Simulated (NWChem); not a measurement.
**Basis-set convergence for C$_{2}$H$_{2}$ClF**

SMILES: ClC(F)=C
```xyz
6

C      1.6448    -0.1541     0.0000
C      0.3271    -0.3124     0.0000
F     -0.2545    -1.4959     0.0000
Cl    -0.8182     0.9680     0.0000
H      2.0832     0.8418     0.0000
H      2.2857    -1.0366     0.0000
```
Charge 0, spin multiplicity 1.

Program: NWChem. Structure: optimised with PBE0/def2-SVP, a minimum by its harmonic frequencies.

Quantity: LUMO energy at the level PBE.

The Pople sets run with spherical d functions. The structure started from a generated list of species.

The cost column gives rough processor time relative to 6-31G*; each entry includes its own SCF.

```
basis        functions  LUMO energy (eV)  relative cost
-----------  ---------  ----------------  -------------
6-31G*              64        (withheld)              1
def2-SVP            70        (withheld)        under 3
pcseg-1             70        (withheld)        under 3
cc-pVDZ             70             -0.79        under 3
aug-pcseg-1        114             -1.28              3
def2-TZVP          142             -1.14              4
def2-TZVPP         163             -1.14              7
def2-TZVPD         178             -1.27             20
aug-cc-pVTZ        234             -1.28            100
```

### Question
What belongs in the gaps?

### Answer

- 6-31G*, LUMO energy (eV): -0.62
- def2-SVP, LUMO energy (eV): -0.81
- pcseg-1, LUMO energy (eV): -1.09
